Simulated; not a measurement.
# CsPdCl3: the cost of one run

Method: DFT PBE, scalar-relativistic, plane waves, PAW.

1 further run of the same task is left out (set aside as unsound or not needed).

### Step 1. Starting point

Symmetry: R-3c, No. 167, trigonal system. Conventional cell: a = 6.894 Å, b = 6.894 Å, c = 23.910 Å, α = 90.00°, β = 90.00°, γ = 120.00°. Around Cs (site symmetry -3) lie 6 Cl at 3.26 Å. Pd (site symmetry 32) has 3 Cl at 1.81 Å in its first shell of neighbours. Around Cl (site symmetry 2) lie 1 Pd at 1.81 Å.

Coordinates:

```
CELL_PARAMETERS angstrom
3.44696 1.99010 7.96990
-3.44696 1.99010 7.96990
0.00000 -3.98020 7.96990
ATOMIC_POSITIONS crystal
Cs 0.00000 0.00000 0.00000
Cs 0.50000 0.50000 0.50000
Pd 0.25000 0.25000 0.25000
Pd 0.75000 0.75000 0.75000
Cl 0.51200 0.98800 0.25000
Cl 0.25000 0.51200 0.98800
Cl 0.98800 0.25000 0.51200
Cl 0.48800 0.01200 0.75000
Cl 0.75000 0.48800 0.01200
Cl 0.01200 0.75000 0.48800
```

(A quick probe on a coarse mesh, which set the mesh and smearing, is not shown.)

### Step 3. A loose first relaxation

input.yaml

```yaml
crystal:
  lattice:
    - [3.446955748, 1.990100829, 7.9698969299]
    - [-3.446955748, 1.990100829, 7.9698969299]
    - [0.0, -3.9802016579, 7.9698969299]
  atoms:
    - { symbol: Cs, position: [0.0, 0.0, 0.0] }
    - { symbol: Cs, position: [0.5, 0.5, 0.5] }
    - { symbol: Pd, position: [0.25, 0.25, 0.25], spin: 0.56 }
    - { symbol: Pd, position: [0.75, 0.75, 0.75], spin: 0.56 }
    - { symbol: Cl, position: [0.512, 0.988, 0.25], spin: 0.18 }
    - { symbol: Cl, position: [0.25, 0.512, 0.988], spin: 0.18 }
    - { symbol: Cl, position: [0.988, 0.25, 0.512], spin: 0.18 }
    - { symbol: Cl, position: [0.488, 0.012, 0.75], spin: 0.18 }
    - { symbol: Cl, position: [0.75, 0.488, 0.012], spin: 0.18 }
    - { symbol: Cl, position: [0.012, 0.75, 0.488], spin: 0.18 }
basis:
  ecutwfc: 420
kpoints:
  mp_grid: { grid: [3, 3, 3] }
hamiltonian:
  xc: pbe
scf:
  occupations: { method: gaussian, width: 0.1 }
  lower_state_search: "off"
output:
  forces: true
  stress: true
  eigenvalues: true
  populations: true
magnetization:
  spin_polarized: true
relax:
  adjacent_minimum: "off"
  f_tol: 0.04
  max_steps: 70
  cell: { stress_tol: 0.4 }
```

The run is started by

```
dft run input.yaml --threads 1 --pin off --max-ram 2560MiB --backend cpu --events-out ev --progress --plain --runs-dir out
```

What time and memory should one allow on 1 thread of Arm Neoverse V1, shared host?

About 3.1 min, with a peak of 0.97 GiB.
